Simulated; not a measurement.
**CH5AlFN: polarisability from point charges from a Python script**

Computed with the Python package of the program. Level of theory: MP2/def2-SVPD.

## (1) The structure

Bond lengths: F1–C2 1.378 Å, C2–N3 1.437 Å, N3–Al4 1.864 Å, C2–H5 1.127 Å, C2–H6 1.108 Å, N3–H7 1.083 Å, Al4–H8 1.611 Å, Al4–H9 1.636 Å. Angles: F1–C2–N3 107.4°, F1–C2–H5 109.9°, F1–C2–H6 109.0°, N3–C2–H5 109.8°, N3–C2–H6 110.6°, H5–C2–H6 110.1°, C2–N3–Al4 114.0°, C2–N3–H7 109.0°, Al4–N3–H7 105.9°, N3–Al4–H8 119.4°, N3–Al4–H9 120.4°, H8–Al4–H9 119.8°.

No structure file is read: the coordinates are typed or built in the script.

## (2) The script

ch5alfn_field.py

```python
'''Response of CH5AlFN to a pair of distant point charges.'''

import dft as az
import numpy as np

geometry_ang = [
    ('F', [0.6205, 2.3101, 0.4229]),
    ('C', [-0.1223, 1.1934, 0.1069]),
    ('N', [0.7001, 0.0429, 0.3641]),
    ('Al', [-0.1215, -1.5815, -0.0367]),
    ('H', [-0.4108, 1.2209, -0.9825]),
    ('H', [-1.0306, 1.1736, 0.7408]),
    ('H', [1.5813, 0.0931, -0.2631]),
    ('H', [-0.7173, -1.8227, -1.5143]),
    ('H', [-0.4109, -2.676, 1.1449]),
]
molecule = az.Crystal.molecule()
for symbol, xyz in geometry_ang:
    molecule = molecule.atom(symbol, xyz)

calc = (
    molecule.calculation()
    .basis(gaussian='def2-SVPD')
    .correlation('mp2')
    .forces()
)
# charges +q and -q at -R and +R make a nearly even field 2 k q / R^2 at the centre
centre = np.mean([site.position_ang for site in molecule.cartesian_sites], axis=0)
field = 2 * 14.399645 * 4.0 / 30.0 ** 2


def dipole(axis, sign):
    arm = 30.0 * np.eye(3)[axis]
    pair = [{'charge': sign * 4.0, 'position_ang': (centre - arm).tolist()}, {'charge': -sign * 4.0, 'position_ang': (centre + arm).tolist()}]
    deck = calc.input().set(az.key.basis.gaussian.point_charges, pair)
    return np.array(az.Session.from_dict(deck).plan().execute().report['charge_distribution']['dipole_moment_e_ang'])


print(f'field {field:.4f} V/A')
alpha = np.array([(dipole(axis, 1) - dipole(axis, -1)) / (2 * field) * 14.399645 for axis in range(3)])
print('polarisability tensor (A^3)')
print(np.array2string(alpha, precision=3, suppress_small=True))
print(f'mean {np.trace(alpha) / 3:.3f} A^3 = {np.trace(alpha) / 3 / 0.14818471:.2f} bohr^3')
```

## (3) Running it

Launch:

```bash
$ python ch5alfn_field.py
```

What time and memory should one allow on 1 thread of Arm Neoverse V1, shared host?

About 37 s, with a peak of 0.41 GiB.
